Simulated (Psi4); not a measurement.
**CH2BFN− (SMILES N#C[BH2-]F) at B2PLYP/6-311+G(d,p) (density fitting for correlation)**

What is the vertical ionisation energy of CH2BFN− at B2PLYP/6-311+G** (density fitting for correlation)? Input form: a Python script.

The results are computed with Psi4 1.11.

1 further run of the same task is left out (set aside as unsound or not needed).

## 1. The molecule

CH2BFN− has 6 atoms, charge -1, and is taken as a singlet. As SMILES, `N#C[BH2-]F`. Geometry: relaxed at GFN2-xTB.

Bond lengths: N1–C2 1.156 Å, C2–B3 1.571 Å, B3–F4 1.445 Å, B3–H5 1.222 Å, B3–H6 1.222 Å. Angles: N1–C2–B3 177.0°, C2–B3–F4 110.2°, C2–B3–H5 108.7°, C2–B3–H6 108.7°, F4–B3–H5 108.8°, F4–B3–H6 108.8°, H5–B3–H6 111.7°.

## 2. The energy at B2PLYP/6-311+G(d,p) (density fitting for correlation)

Input file ch2bfn.xyz:

```xyz
6
CH2BFN
N      0.722410    -1.937290     0.820490
C      0.334710    -0.937190     0.389970
B     -0.120860     0.456860    -0.171960
F     -1.451330     0.359680    -0.727330
H      0.651130     0.794000    -1.057090
H     -0.136070     1.263930     0.745910
```

Input file job.py:

```python
import psi4

psi4.set_memory('1600 MB')
psi4.set_num_threads(1)
psi4.core.set_output_file('run.log', False)

with open('ch2bfn.xyz') as f:
    atoms = ''.join(f.readlines()[2:])
m = psi4.geometry('-1 1\n' + atoms + 'symmetry c1\nno_reorient\nno_com')

psi4.set_options({
    'basis': '6-311+G**',
    'reference': 'rks',
    'puream': True,
    'e_convergence': 1e-09,
    'd_convergence': 1e-08,
    'scf_type': 'pk',
    'dft_radial_points': 99,
    'dft_spherical_points': 590,
    'num_frozen_docc': 4,
})

e, wfn = psi4.energy('B2PLYP', molecule=m, return_wfn=True)
print(f'B2PLYP energy: {e:.10f} Eh')
```

Started as:

```console
$ python job.py
```

run.log:

```text
[...]
  Running in c1 symmetry.
[...]
  Nuclear repulsion =   87.630670084600936
[...]
  Multiplicity = 1
[...]
  Nalpha       = 15
  Nbeta        = 15
[...]
    Number of basis functions: 100
[...]
   @RKS iter   1:  -218.36763277686123   -1.07411e+00   5.93113e-03 DIIS/ADIIS
[...]
   @RKS iter  12:  -218.53884066169610   -5.08749e-12   3.11065e-09 DIIS
[...]
    Orbital Energies [Eh]
    ---------------------
    Doubly Occupied:
       1A    -25.103122     2A    -14.642127     3A    -10.440676
       4A     -6.909296     5A     -1.106210     6A     -0.843407
       7A     -0.474802     8A     -0.350376     9A     -0.311330
      10A     -0.308874    11A     -0.270198    12A     -0.222660
      13A     -0.209545    14A     -0.195612    15A     -0.147681
[...]
  @RKS Final Energy:  -218.53884066169610
   => Energetics <=
    Nuclear Repulsion Energy =             87.6306700846009363
    One-Electron Energy =                -479.6782554345809331
    Two-Electron Energy =                 186.8319157381822038
    DFT Exchange-Correlation Energy =     -13.3231710498982920
    Empirical Dispersion Energy =           0.0000000000000000
    VV10 Nonlocal Energy =                  0.0000000000000000
    Total Energy =                       -218.5388406616960992
[...]
 Multipole Moments:
 ------------------------------------------------------------------------------------
     Multipole            Electronic (a.u.)      Nuclear  (a.u.)        Total (a.u.)
 ------------------------------------------------------------------------------------
 L = 1.  Multiply by 2.5417464519 to convert [e a0] to [Debye]
 Dipole X            :         11.7123068          -11.5010244            0.2112824
 Dipole Y            :         22.8040875          -21.9299315            0.8741559
 Dipole Z            :         -0.8283886            0.6922067           -0.1361820
 Magnitude           :                                                    0.9095792
[...]
```

The script printed:

```text
B2PLYP energy: -218.7437526166 Eh
```

It took 9.3 s on 1 thread of AMD EPYC 9R45 (Zen 5), shared host; peak memory 0.69 GiB.

## 3. Doublet neutral CH2BFN, same level

ch2bfn.xyz is that of step 2.

Input file calc.py:

```python
import psi4

psi4.set_memory(1600000000)
psi4.set_num_threads(1)
psi4.core.set_output_file('run.log', False)

with open('ch2bfn.xyz') as f:
    atoms = ''.join(f.readlines()[2:])
m = psi4.geometry('0 2\n' + atoms + 'symmetry c1\nno_reorient\nno_com')

psi4.set_options({
    'basis': '6-311+G**',
    'reference': 'uks',
    'puream': True,
    'e_convergence': 1e-09,
    'd_convergence': 1e-08,
    'scf_type': 'pk',
    'dft_radial_points': 99,
    'dft_spherical_points': 590,
    'num_frozen_docc': 4,
    'maxiter': 200,
})

e = psi4.energy('b2plyp')
print(f'b2plyp energy: {e:.10f} Eh')
```

Started as:

```console
$ python calc.py
```

run.log:

```text
[...]
  Running in c1 symmetry.
[...]
  Nuclear repulsion =   87.630670084600936
[...]
  Multiplicity = 2
[...]
  Nalpha       = 15
  Nbeta        = 14
[...]
    Number of basis functions: 100
[...]
   @UKS iter   1:  -218.24481189926601   -9.51293e-01   4.69699e-03 DIIS/ADIIS
[...]
   @UKS iter  18:  -218.35023325507345   -1.08002e-11   7.27071e-09 DIIS
[...]
   @S^2 Observed:                7.833706404E-01
[...]
    Orbital Energies [Eh]
    ---------------------
    Alpha Occupied:
       1A    -25.374443     2A    -14.894781     3A    -10.674599
       4A     -7.200778     5A     -1.370064     6A     -1.091577
       7A     -0.746475     8A     -0.605601     9A     -0.593464
      10A     -0.579203    11A     -0.512827    12A     -0.490460
      13A     -0.466048    14A     -0.441274    15A     -0.439895
    Alpha Virtual:
      16A      0.012309    17A      0.022132    18A      0.039111
      19A      0.045144    20A      0.050061    21A      0.067964
      22A      0.091096    23A      0.115037    24A      0.117090
      25A      0.146376    26A      0.163804    27A      0.191585
[...]
  @UKS Final Energy:  -218.35023325507345
   => Energetics <=
    Nuclear Repulsion Energy =             87.6306700846009363
    One-Electron Energy =                -472.2679947652209194
    Two-Electron Energy =                 179.4438167538349944
    DFT Exchange-Correlation Energy =     -13.1567253282884362
    Empirical Dispersion Energy =           0.0000000000000000
    VV10 Nonlocal Energy =                  0.0000000000000000
    Total Energy =                       -218.3502332550734479
[...]
 Multipole Moments:
 ------------------------------------------------------------------------------------
     Multipole            Electronic (a.u.)      Nuclear  (a.u.)        Total (a.u.)
 ------------------------------------------------------------------------------------
 L = 1.  Multiply by 2.5417464519 to convert [e a0] to [Debye]
 Dipole X            :         11.9075731          -11.5010244            0.4065487
 Dipole Y            :         22.9528912          -21.9299315            1.0229597
 Dipole Z            :         -0.7810436            0.6922067           -0.0888369
 Magnitude           :                                                    1.1043643
[...]
```

Standard output:

```text
b2plyp energy: -218.5542005260 Eh
```

It took 23 s on 1 thread of AMD EPYC 9R45 (Zen 5), shared host; peak memory 0.69 GiB.

## 4. Results

At B2PLYP/6-311+G** (density fitting for correlation), 4 core orbitals frozen:

```
                                                                        quantity          value
                                                   singlet CH2BFN−: total energy  -218.74375 Eh
                              singlet CH2BFN−: HOMO energy (SCF part's orbitals)       -4.02 eV
                              singlet CH2BFN−: LUMO energy (SCF part's orbitals)        4.34 eV
          singlet CH2BFN−: HOMO–LUMO gap (to an unbound level, set by the basis)        8.36 eV
                                            doublet neutral CH2BFN: total energy  -218.55420 Eh
doublet neutral CH2BFN: HOMO energy (SCF part's orbitals) (highest over α and β)      -11.31 eV
 doublet neutral CH2BFN: LUMO energy (SCF part's orbitals) (lowest over α and β)       -6.27 eV
                                                    doublet neutral CH2BFN: ⟨S²⟩          0.783
                             vertical detachment energy (to the doublet neutral)       5.158 eV
```

In words: Removing an electron at fixed nuclei costs 5.16 eV (498 kJ/mol). −ε(HOMO) before ionisation, 4.02 eV, is 1.14 eV below this ionisation energy.
